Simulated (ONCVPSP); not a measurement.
# Magnesium: generating and testing an ONCV potential

Do these settings give a usable potential? It is generated, then checked for transferability, scattering, ghosts and hardness.

Program: ONCVPSP 4.0.1.1 (patched build). Reference atom: PBEsol, scalar-relativistic, spherical and spin-unpolarised. All values are calculated.

## Step 1: The atom and the settings

Typed settings, in words:

```json
{
  "element": "magnesium (Mg, Z = 12)",
  "type": "optimised norm-conserving Vanderbilt (ONCV)",
  "frozen core": "[He] 2s2",
  "valence charge": "8",
  "reference configuration": "2p6 3s2",
  "partial waves": "3s: rc 2.25 bohr, ncon 4, nbas 7, qcut 2.5 1/bohr, 3 projectors, debl 2.3 Ha; 2p: rc 0.65 bohr, ncon 4, nbas 7, qcut 26.1 1/bohr, 2 projectors, debl 1.9 Ha; d scattering state at 0.4 Ha: rc 2.30 bohr, ncon 4, nbas 8, qcut 4.1 1/bohr, 3 projectors, debl 0.9 Ha",
  "local potential": "polynomial inside 0.60 bohr (lpopt 5, dvloc0 1 Ha)",
  "core correction": "Teter function fitted to the true core (icmod 2), fcfact 0.45"
}
```

An earlier all-electron run gives the scale for the radii.

All-electron outer shells of the reference configuration (PBEsol, scalar-relativistic, ld1.x):

```csv
shell,level (eV),outermost node (bohr),outermost maximum (bohr)
2s,-79.59,0.18,0.55
2p,-46.55,–,0.48
3s,-4.68,0.90,2.56
3p,-1.30,0.96,3.50
```

## Step 2: The generation run

Mg.dat

```
# ATOM AND REFERENCE CONFIGURATION
# atsym  z   nc   nv     iexc    psfile
  Mg 12.00    2    2  -116133      upf
#
#   n    l    f
    1    0    2.00
    2    0    2.00
    2    1    6.00
    3    0    2.00
#
# PSEUDOPOTENTIAL AND OPTIMIZATION
# lmax
    2
#
#   l,   rc,      ep,       ncon, nbas, qcut
    0    2.25    0.00    4    7    2.50
    1    0.65    0.00    4    7   26.10
    2    2.30    0.40    4    8    4.10
#
# LOCAL POTENTIAL
# lloc, lpopt,  rc(5),   dvloc0
    4    5    0.60    1.00
#
# VANDERBILT-KLEINMAN-BYLANDER PROJECTORs
# l, nproj, debl
    0    3    2.30
    1    2    1.90
    2    3    0.90
#
# MODEL CORE CHARGE
# icmod, fcfact, rcfact
    2    0.45    1.00
#
# LOG DERIVATIVE ANALYSIS
# epsh1, epsh2, depsh
   -3.00    5.00    0.02
#
# OUTPUT GRID
# rlmax, drl
    6.00    0.01
#
# TEST CONFIGURATIONS
# ncnf
    4
# nvcnf
#   n    l    f
    2
    2    1    6.00
    3    0    1.00
#
    2
    2    1    6.00
    3    0    0.00
#
    2
    2    1    6.00
    3    0    1.50
#
    2
    2    1    5.00
    3    0    2.00
#
```

Run with:

```bash
$ oncvpsp.x < Mg.dat > Mg.out
```

What the program wrote to Mg.out (without the consistency checks and plot data):

```text
ONCVPSP  (Optimized Norm-Conservinng Vanderbilt PSeudopotential)
scalar-relativistic version 4.0.1.1, modified

#   n    l    f        energy (Ha)
    1    0    2.00    -4.6180734E+01
    2    0    2.00    -2.9250022E+00
    2    1    6.00    -1.7107203E+00
    3    0    2.00    -1.7196491E-01

Reference configufation results
  iterations    26
  all-electron total energy (Ha)   -1.99840359D+02

Begin loop to  construct optimized pseudo wave functions
and semi-local pseudopoentials for all angular momenta

   Wellstate for l =  0  n =  5
     eigenvalue =   2.1280
     asymptotic potential =   2.6280
     half-point radius =  4.0737

   Wellstate for l =  0  n =  6
     eigenvalue =   4.4280
     asymptotic potential =   4.9280
     half-point radius =  3.7996

Calculating optimized projector #   1

 for l=   0

    Fraction of norm inside rc  0.253023
    Optimizing pswf for qcut=   2.51 a_B^-1,  ecut=   3.14 Ha
    Residual kinetic energy error=  1.81D-03 Ha

    Energy error per electron        Cutoff
         Ha          eV             Ha
         0.01000     0.27211        1.73
         0.00100     0.02721        3.90
         0.00010     0.00272       18.00
         0.00001     0.00027       23.02

Calculating optimized projector #   2

 for l=   0

    Fraction of norm inside rc  0.155376
    Optimizing pswf for qcut=   2.51 a_B^-1,  ecut=   3.14 Ha
    Residual kinetic energy error=  1.62D-01 Ha

    Energy error per electron        Cutoff
         Ha          eV             Ha
         0.01000     0.27211        7.91
         0.00100     0.02721       21.79
         0.00010     0.00272       28.73
         0.00001     0.00027       32.79

Calculating optimized projector #   3

 for l=   0

    Fraction of norm inside rc  0.163114
    Optimizing pswf for qcut=   2.51 a_B^-1,  ecut=   3.14 Ha
    Residual kinetic energy error=  5.00D-01 Ha

    Energy error per electron        Cutoff
         Ha          eV             Ha
         0.01000     0.27211       17.65
         0.00100     0.02721       42.44
         0.00010     0.00272       48.71
         0.00001     0.00027       63.15

   Wellstate for l =  1  n =  3
     eigenvalue =   0.1893
     asymptotic potential =   0.6893
     half-point radius =  3.8638

Calculating optimized projector #   1

 for l=   1

    Fraction of norm inside rc  0.538206
    Optimizing pswf for qcut=  26.10 a_B^-1,  ecut= 340.56 Ha
    Residual kinetic energy error=  1.18D-08 Ha

    Energy error per electron        Cutoff
         Ha          eV             Ha
         0.01000     0.27211      143.78
         0.00100     0.02721      188.45
         0.00010     0.00272      226.30
         0.00001     0.00027      257.73

Calculating optimized projector #   2

 for l=   1

    Fraction of norm inside rc  0.034727
    Optimizing pswf for qcut=  26.10 a_B^-1,  ecut= 340.56 Ha
    Residual kinetic energy error=  4.05D-10 Ha

    Energy error per electron        Cutoff
         Ha          eV             Ha
         0.01000     0.27211       91.54
         0.00100     0.02721      144.28
         0.00010     0.00272      190.56
         0.00001     0.00027      230.00

   Wellstate for l =  2  n =  3
     eigenvalue =   0.4000
     asymptotic potential =   0.9000
     half-point radius =  3.9192

   Wellstate for l =  2  n =  4
     eigenvalue =   1.3000
     asymptotic potential =   1.8000
     half-point radius =  4.0211

   Wellstate for l =  2  n =  5
     eigenvalue =   2.2000
     asymptotic potential =   2.7000
     half-point radius =  4.3693

Calculating optimized projector #   1

 for l=   2

    Fraction of norm inside rc  0.274433
    Optimizing pswf for qcut=   4.10 a_B^-1,  ecut=   8.39 Ha
    Residual kinetic energy error=  2.35D-04 Ha

    Energy error per electron        Cutoff
         Ha          eV             Ha
         0.01000     0.27211        3.74
         0.00100     0.02721        6.87
         0.00010     0.00272       12.65
         0.00001     0.00027       40.81

Calculating optimized projector #   2

 for l=   2

    Fraction of norm inside rc  0.377104
    Optimizing pswf for qcut=   4.10 a_B^-1,  ecut=   8.39 Ha
    Residual kinetic energy error=  4.32D-03 Ha

    Energy error per electron        Cutoff
         Ha          eV             Ha
         0.01000     0.27211        7.19
         0.00100     0.02721       10.09
         0.00010     0.00272       25.36
         0.00001     0.00027       47.32

Calculating optimized projector #   3

 for l=   2

    Fraction of norm inside rc  0.209467
    Optimizing pswf for qcut=   4.10 a_B^-1,  ecut=   8.39 Ha
    Residual kinetic energy error=  1.49D-02 Ha

    Energy error per electron        Cutoff
         Ha          eV             Ha
         0.01000     0.27211        8.86
         0.00100     0.02721       12.13
         0.00010     0.00272       42.01
         0.00001     0.00027       69.98

Construct Vanderbilt / Kleinmman-Bylander projectors

B matrix Hermiticity error, ll=   0
   1   2   -6.0290E-05
   1   3    5.5793E-05
   2   3    9.9598E-05

  Orthonormal projector coefficients  1.2767E+01  3.3465E+00  6.2176E-01

B matrix Hermiticity error, ll=   1
   1   2    1.3735E-04

  Orthonormal projector coefficients -2.3466E+01 -4.7714E+00

B matrix Hermiticity error, ll=   2
   1   2    2.2335E-05
   1   3   -3.1173E-05
   2   3    3.2509E-05

  Orthonormal projector coefficients  7.3252E+00 -3.8618E+00 -1.3018E+00

Model core correction analysis
  based on d2Exc/dn_idn_j

d2excae - all-electron derivatives

   -6.528613D-02   -3.237278D-03
   -3.236968D-03   -3.838351D-02

d2excps - pseudofunction derivatives with no core correction

   -8.212912D-02   -2.757027D-03
   -2.756728D-03   -3.857277D-02

rms 2nd derivative error    8.428873E-03

amplitude prefactor, scale prefactor
    2.2931    1.7383

d2excps - pseudofunction derivatives with core correction

   -7.755632D-02   -2.751668D-03
   -2.751369D-03   -3.857277D-02

rms 2nd derivative error    6.145425E-03

Pseudoatom total energy  -38.164948

Diagnostic tests using Vanderbilt-Kleinman-Bylander pseudopotentials
  1 or more projectors used as specified by nproj input data

   l    rcore       rmatch      e in        delta e   norm test  slope test

   0   2.2558469   2.3243393  -0.1719649  -0.0000002   1.0000123   1.0000053
   0   2.2558469   2.3243393   2.1280351   0.0000117   1.0001088   1.0001088
   0   2.2558469   2.3243393   4.4280351   0.0000611   1.0001506   1.0001506

   1   0.6500244   0.6697605  -1.7107203  -0.0000847   1.0001243   1.0001680
   1   0.6500244   0.6697605   0.1892797  -0.0000576   1.0002927   1.0002927

   2   2.3104765   2.3806276   0.4000000   0.0000032   1.0000292   1.0000292
   2   2.3104765   2.3806276   1.3000000   0.0000019   1.0000591   1.0000591
   2   2.3104765   2.3806276   2.2000000   0.0000068   1.0000806   1.0000806

 Testing for bound ghosts
   n   l    E NL Schr. Eq   E Basis Diag.   E Cutoff

   1   0       -0.171965       -0.163462     51.12

   2   1       -1.710805       -1.663795    524.06

 Testing for highly-localized positive-energy ghosts
       l    <radius>/rc     E Basis Diag.   E Cutoff

       0        0.267256        3.089009     51.12  WARNING - GHOST(+)

Test configuration 0

   n   l     f        eae           eps        diff
   1   0  2.0000  -46.18073371
   2   0  2.0000   -2.92500224
   2   1  6.0000   -1.71072028   -1.71080497   -8.47D-05
   3   0  2.0000   -0.17196491   -0.17196515   -2.40D-07

    Total energies and differences
      AE_ref= -1.99840359D+02  AE_tst= -1.99840359D+02  dif=  0.00D+00
      PS_ref= -3.81649485D+01  PS_tst= -3.81649485D+01  dif=  1.42D-14
      PSP excitation error= -1.42D-14

Test configuration 1

   n   l     f        eae           eps        diff
   1   0  2.0000  -46.51888254
   2   0  2.0000   -3.25805783
   2   1  6.0000   -2.04336711   -2.03934131    4.03D-03
   3   0  1.0000   -0.41564434   -0.41544318    2.01D-04

    Total energies and differences
      AE_ref= -1.99840359D+02  AE_tst= -1.99549283D+02  dif=  2.91D-01
      PS_ref= -3.81649485D+01  PS_tst= -3.78739163D+01  dif=  2.91D-01
      PSP excitation error=  4.43D-05

Test configuration 2

   n   l     f        eae           eps        diff
   1   0  2.0000  -46.93298535
   2   0  2.0000   -3.66231457
   2   1  6.0000   -2.44663152   -2.43436042    1.23D-02

    Total energies and differences
      AE_ref= -1.99840359D+02  AE_tst= -1.99004798D+02  dif=  8.36D-01
      PS_ref= -3.81649485D+01  PS_tst= -3.73308266D+01  dif=  8.34D-01
      PSP excitation error=  1.44D-03

Test configuration 3

   n   l     f        eae           eps        diff
   1   0  2.0000  -46.33920990
   2   0  2.0000   -3.08150963
   2   1  6.0000   -1.86706563   -1.86549265    1.57D-03
   3   0  1.5000   -0.28971252   -0.28968392    2.86D-05

    Total energies and differences
      AE_ref= -1.99840359D+02  AE_tst= -1.99725374D+02  dif=  1.15D-01
      PS_ref= -3.81649485D+01  PS_tst= -3.80499653D+01  dif=  1.15D-01
      PSP excitation error=  1.87D-06

Test configuration 4

   n   l     f        eae           eps        diff
   1   0  2.0000  -47.33594046
   2   0  2.0000   -3.81294493
   2   1  5.0000   -2.61319027   -2.64503130   -3.18D-02
   3   0  2.0000   -0.52069008   -0.51417915    6.51D-03

    Total energies and differences
      AE_ref= -1.99840359D+02  AE_tst= -1.97692181D+02  dif=  2.15D+00
      PS_ref= -3.81649485D+01  PS_tst= -3.60005502D+01  dif=  2.16D+00
      PSP excitation error= -1.62D-02
```

Wall time 5.9 s (1 thread of Neoverse-N1, shared host).

All-electron and pseudo partial waves u(r) = r·R(r), from the program's wave files:

| r (bohr) | 2p AE | 2p PS |
| --- | --- | --- |
| 0.115 | 0.3661 | 0.2923 |
| 0.230 | 0.8128 | 0.8047 |
| 0.345 | 1.0673 | 1.0897 |
| 0.460 | 1.1494 | 1.1549 |
| 0.575 | 1.1215 | 1.1214 |
| 0.690 | 1.0352 | 1.0350 |
| 0.805 | 0.9235 | 0.9233 |
| 0.920 | 0.8055 | 0.8054 |
| 1.035 | 0.6916 | 0.6915 |
| 1.150 | 0.5871 | 0.5871 |
| 1.265 | 0.4942 | 0.4942 |
| 1.380 | 0.4134 | 0.4133 |
| 1.495 | 0.3441 | 0.3440 |
| 1.610 | 0.2853 | 0.2853 |
| 1.725 | 0.2360 | 0.2359 |
| 1.840 | 0.1948 | 0.1948 |
| 1.955 | 0.1606 | 0.1606 |
| 2.070 | 0.1322 | 0.1322 |
| 2.185 | 0.1088 | 0.1087 |
| 2.300 | 0.0893 | 0.0893 |
| 2.415 | 0.0733 | 0.0733 |
| 2.530 | 0.0601 | 0.0601 |
| 2.645 | 0.0492 | 0.0492 |
| 2.760 | 0.0403 | 0.0403 |
| 2.875 | 0.0330 | 0.0330 |
| 2.990 | 0.0269 | 0.0269 |

Densities times 4π (e/bohr³); a dash where the program caps the true core:

| r (bohr) | pseudo valence | true core | model core |
| --- | --- | --- | --- |
| 0.115 | 38.74 | – | 127.6 |
| 0.345 | 59.92 | 18.93 | 11.14 |
| 0.575 | 22.89 | 9.222 | 0.0007743 |
| 0.805 | 7.971 | 3.195 | 5.919e-05 |
| 1.035 | 2.769 | 0.9603 | 1.538e-05 |
| 1.265 | 1.027 | 0.2761 | 0 |
| 1.495 | 0.4519 | 0.07837 | 0 |
| 1.725 | 0.2621 | 0.02223 | 0 |
| 1.955 | 0.1912 | 0.006368 | 0 |
| 2.185 | 0.1539 | 0.001844 | 0 |
| 2.415 | 0.1267 | 0.000538 | 0 |
| 2.645 | 0.1037 | 0.0001581 | 0 |
| 2.875 | 0.08374 | 4.673e-05 | 0 |

## Step 3: The configuration tests of the same run

Energies count from the reference configuration 2p6 3s2; the error is all-electron less pseudo.

```csv
valence configuration,charge,ΔE all-electron (eV),error AE − PS (meV)
2p6 3s1,+1,7.921,+1.2
2p6 3s0,+2,22.737,+39
2p6 3s1.5,+0.5,3.129,+0.1
2p5 3s2,+1,58.455,-441
```

## Step 4: Does it scatter like the atom?

Taken from the files of the generation run. The phase is arctan(r·R′/R) of the radial function R, unwrapped, with energies in Ha. A pole is an energy at which the radial function vanishes at the test radius. The pseudo phase is shifted by a multiple of π to meet the all-electron one at the reference energy. Levels narrower than the energy grid can be missing from the poles. The last column is the largest difference on the grid between −0.5 and +0.5 Ha.

| channel | radius (bohr) | reference (Ha) | poles AE | poles PS | window around the reference with phases within 0.05 rad (Ha) | largest difference near zero (rad) |
| --- | --- | --- | --- | --- | --- | --- |
| s | 2.28 | -0.17 | -2.92, 1.25 | 1.25, 3.07 | -2.8 to 3.0 | 0.000 |
| p | 0.66 | -1.71 | 4.59 | 4.60 | the whole range | 0.000 |
| d | 2.34 | 0.40 | 1.68 | 1.68 | the whole range | 0.000 |

Phases (rad) along the scan:

| E (Ha) | s AE | s PS | p AE | p PS |
| --- | --- | --- | --- | --- |
| -2.98 | 1.252 | -1.810 | -0.685 | -0.685 |
| -2.54 | -1.830 | -1.840 | -0.803 | -0.803 |
| -2.10 | -1.878 | -1.882 | -0.906 | -0.906 |
| -1.66 | -1.946 | -1.949 | -0.997 | -0.997 |
| -1.22 | -2.070 | -2.072 | -1.075 | -1.075 |
| -0.78 | -2.365 | -2.366 | -1.143 | -1.143 |
| -0.34 | -3.269 | -3.269 | -1.202 | -1.202 |
| 0.10 | -4.200 | -4.200 | -1.254 | -1.254 |
| 0.54 | -4.512 | -4.512 | -1.300 | -1.300 |
| 0.98 | -4.652 | -4.652 | -1.341 | -1.341 |
| 1.42 | -4.745 | -4.745 | -1.378 | -1.378 |
| 1.86 | -4.833 | -4.833 | -1.411 | -1.411 |
| 2.30 | -4.952 | -4.952 | -1.442 | -1.442 |
| 2.74 | -5.215 | -5.218 | -1.470 | -1.470 |
| 3.18 | -6.271 | -9.364 | -1.496 | -1.496 |
| 3.62 | -7.337 | -10.477 | -1.521 | -1.521 |
| 4.06 | -7.595 | -10.736 | -1.544 | -1.544 |
| 4.50 | -7.698 | -10.840 | -1.566 | -1.566 |
| 4.94 | -7.757 | -10.899 | -1.587 | -1.587 |

## Step 5: Convergence and ghost test

Read off the output, the cutoffs (Ha) at which the residual kinetic energy of the hardest occupied pseudo-wave falls to 1 and 0.1 mHa per electron: 188 Ha and 226 Ha.

The program's own ghost test: no bound ghost flagged; GHOST(+) flagged for s at 84.1 eV.

Cutoff (Ha) at which the first wave of each channel reaches a given error (Ha per electron):

| error | s | p | d |
| --- | --- | --- | --- |
| 1.0e-02 | 1.7 | 143.8 | 3.7 |
| 3.2e-03 | 2.7 | 167.0 | 5.5 |
| 1.0e-03 | 3.9 | 188.5 | 6.9 |
| 3.2e-04 | 8.8 | 208.2 | 8.1 |
| 1.0e-04 | 18.0 | 226.3 | 12.7 |
| 3.2e-05 | 21.0 | 243.0 | 32.4 |
| 1.0e-05 | 23.0 | 257.7 | 40.8 |

## Step 6: What came out

```
                                                quantity                  value
  cutoffs for 1 and 0.1 mHa per electron, occupied waves      188 Ha and 226 Ha
                                            bound ghosts             none found
                                          GHOST(+) flags             s at 84 eV
                            largest test error (AE − PS)  -441 meV, for 2p5 3s2
largest phase difference near zero energy, channels read              0.000 rad
 rms error of d²Exc/dn², without and with the model core      8.43 and 6.15 mHa
```

The worst unpolarised test, 2p5 3s2, is off by 441 meV on 58.5 eV; by total energies transferability rates as poor. That test lies far up in energy; among those under 40 eV, nearer to bonding, the largest error is 39 meV. The potential is very hard: the looser tolerance needs 188 Ha. At the looser tolerance the 2p wave is the slowest; 3s needs 4 Ha. It is free of bound ghosts as far as tested. Near zero energy the phases of the channels with partial waves agree within 0.001 rad. The program also flags highly localised states, GHOST(+) (s).
